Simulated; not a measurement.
# KZnAs4: one candidate of a structure search

The task: take a trial cell of KZnAs4 to zero force and stress.

Method: DFT PBE, scalar-relativistic, plane waves, PAW.

## (1) The structure to begin with

The structure is trigonal, space group P-3m1 (No. 164). The conventional cell has a = 4.272 Å, b = 4.272 Å, c = 13.671 Å, α = 90.00°, β = 90.00°, γ = 120.00°. Around K (site symmetry -3m) lie 6 As at 2.96 Å. Zn (site symmetry -3m) has 6 As at 2.96 Å in its first shell of neighbours. As (site symmetry 3m) is surrounded by 3 K at 2.96 Å. As (site symmetry 3m) has 3 Zn at 2.96 Å in its first shell of neighbours.

Structure file:

```
CELL_PARAMETERS angstrom
4.27220 0.00000 0.00000
-2.13610 3.69984 0.00000
0.00000 0.00000 13.67106
ATOMIC_POSITIONS crystal
K 0.00000 0.00000 0.00000
Zn 0.00000 0.00000 0.50000
As 0.33333 0.66667 0.12000
As 0.33333 0.66667 0.62000
As 0.66667 0.33333 0.38000
As 0.66667 0.33333 0.88000
```

The cell is invented: ordered mixture on the cation sites of cadmium iodide (P-3m1, No. 164). Its size is a rough estimate.

## (2) The guess as it stands, on a coarse mesh

input.yaml reads:

```yaml
crystal:
  lattice:
    - [4.27220469, 0.0, 0.0]
    - [-2.13610235, 3.69983779, 0.0]
    - [0.0, 0.0, 13.67105502]
  atoms:
    - { symbol: K, position: [0.0, 0.0, 0.0] }
    - { symbol: Zn, position: [0.0, 0.0, 0.5] }
    - { symbol: As, position: [0.33333333, 0.66666667, 0.12] }
    - { symbol: As, position: [0.33333333, 0.66666667, 0.62] }
    - { symbol: As, position: [0.66666667, 0.33333333, 0.38] }
    - { symbol: As, position: [0.66666667, 0.33333333, 0.88] }
basis:
  ecutwfc: 420
kpoints:
  mp_grid: { grid: [6, 6, 2] }
hamiltonian:
  xc: pbe
scf:
  occupations: { method: gaussian, width: 0.1 }
  lower_state_search: "off"
output:
  forces: true
  stress: true
  eigenvalues: true
```

The run is started by

```
> dft run input.yaml --threads 1 --pin off --max-ram 2560MiB --backend cpu --events-out ev --progress --plain --runs-dir out
```

Standard output, shortened:

```text
Warning: RAYON_NUM_THREADS=1 ignored (pool sized by the plan → 1); use --threads N
[...]
Pseudopotentials: kind: paw
Pseudopotential: K, paw, valence charge 9, recommended cutoff 420 eV (normal), K.paw
Pseudopotential: Zn, paw, valence charge 12, recommended cutoff 420 eV (normal), Zn.paw
Pseudopotential: As, paw, valence charge 15, recommended cutoff 420 eV (normal), As.paw
Functional definition: PBE
[...]
Crystal: 6 atoms, lattice volume = 216.091 Å³
Basis set: ecut = 420 eV, 4191 PW (Γ), exchange–correlation on 60×60×192 points (8 copies of the dense FFT grid, shifted against one another)
Bands: 49, of which v1, the nominal top of the filled ones, is band 41 counted from 1 (40 counted from 0)
Symmetry: 12 space group operations
[...]
SCF converged after 10 iterations
Free energy (F): -24273.336393 eV
[...]
E sigma→0 (E₀):  -24273.301461 eV
Entropy (-TS):   -0.069864 eV (-11.644 meV/atom)
Fermi energy:    3.277406 eV
[...]
--- Forces (eV/Å), atoms counted from 1 ---
  atom   1  K      0.00000000     0.00000000     0.00000000
  atom   2  Zn     0.00000000     0.00000000     0.00000000
  atom   3  As    -0.00000000    -0.00000000     1.17976518
  atom   4  As     0.00000000     0.00000000    -1.27401010
  atom   5  As    -0.00000000    -0.00000000     1.27401010
  atom   6  As     0.00000000     0.00000000    -1.17976518
[...]
--- Stress (GPa, compression-positive) ---
       -3.215552      -0.000000       0.000000
       -0.000000      -3.215552       0.000000
       -0.000000       0.000000      -4.825843
  P = ⅓ Tr σ = -3.7523 GPa (-37.523 kbar)
--- Band table (eV; the first three rows and the last of 14) ---
[...]
```

Run time: 16 s. Hardware: 1 thread of AMD EPYC (Zen 3), shared host; peak memory 0.52 GiB.

From the probe: pressure -3.8 GPa, largest force 1.27 eV/Å, gap on this mesh none (metal). A cheap, loose relaxation comes first.

(Part 1 of 3 ends here.)
